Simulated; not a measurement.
# ZrOs3: the cost of one run

Computed with an electronic-structure code (DFT PBE, scalar-relativistic, plane waves, PAW, unless a step's input says otherwise).

## Step 1: The structure to begin with

Symmetry: Pm-3m, No. 221, cubic system. Conventional cell: a = 3.921 Å, b = 3.921 Å, c = 3.921 Å, α = 90.00°, β = 90.00°, γ = 90.00°. Around Nb (site symmetry m-3m) lie 12 Os at 2.77 Å. Os (site symmetry 4/mmm) is surrounded by 4 Nb at 2.77 Å and 8 Os at 2.77 Å.

Coordinates:

```cif
data_structure
_symmetry_space_group_name_H-M 'Pm-3m'
_symmetry_Int_Tables_number 221
_cell_length_a 3.9211
_cell_length_b 3.9211
_cell_length_c 3.9211
_cell_angle_alpha 90.000
_cell_angle_beta 90.000
_cell_angle_gamma 90.000
_cell_volume 60.28
loop_
_atom_site_label
_atom_site_type_symbol
_atom_site_symmetry_multiplicity
_atom_site_Wyckoff_symbol
_atom_site_fract_x
_atom_site_fract_y
_atom_site_fract_z
_atom_site_occupancy
Nb1 Nb 1 a 0.00000 0.00000 0.00000 1
Os1 Os 3 c 0.00000 0.50000 0.50000 1
```

The structure comes from the Materials Project (structure only).

## Step 2: One element swapped, cell strained: Nb → Zr, first probe

What differs from the listed cell: Zr takes all sites of Nb, and lengths are scaled by 1.011 as a first guess of the size; strain xx, yy, zz, yz, xz, xy = +3.9, +3.9, +3.9, +0.0, +0.0, +0.0 %.

input.yaml

```yaml
crystal:
  lattice:
    - [4.1171859229, 0.0, 0.0]
    - [0.0, 4.1171859229, 0.0]
    - [0.0, 0.0, 4.1171859229]
  atoms:
    - { symbol: Zr, position: [0.0, 0.0, 0.0] }
    - { symbol: Os, position: [0.0, 0.5, 0.5] }
    - { symbol: Os, position: [0.5, 0.0, 0.5] }
    - { symbol: Os, position: [0.5, 0.5, 0.0] }
basis:
  ecutwfc: 420
kpoints:
  mp_grid: { grid: [4, 4, 4] }
hamiltonian:
  xc: pbe
scf:
  occupations: { method: gaussian, width: 0.1 }
output:
  forces: true
  stress: true
  eigenvalues: true
```

Launch:

```
> dft run input.yaml --threads 1 --pin off --max-ram 1331MiB --backend cpu --events-out ev --progress --plain --runs-dir out
```

**Question.** How long does this run take on 1 thread of an x86-64 CPU, shared host, and how much memory does it need?

About 2.8 s, with a peak of 0.35 GiB.
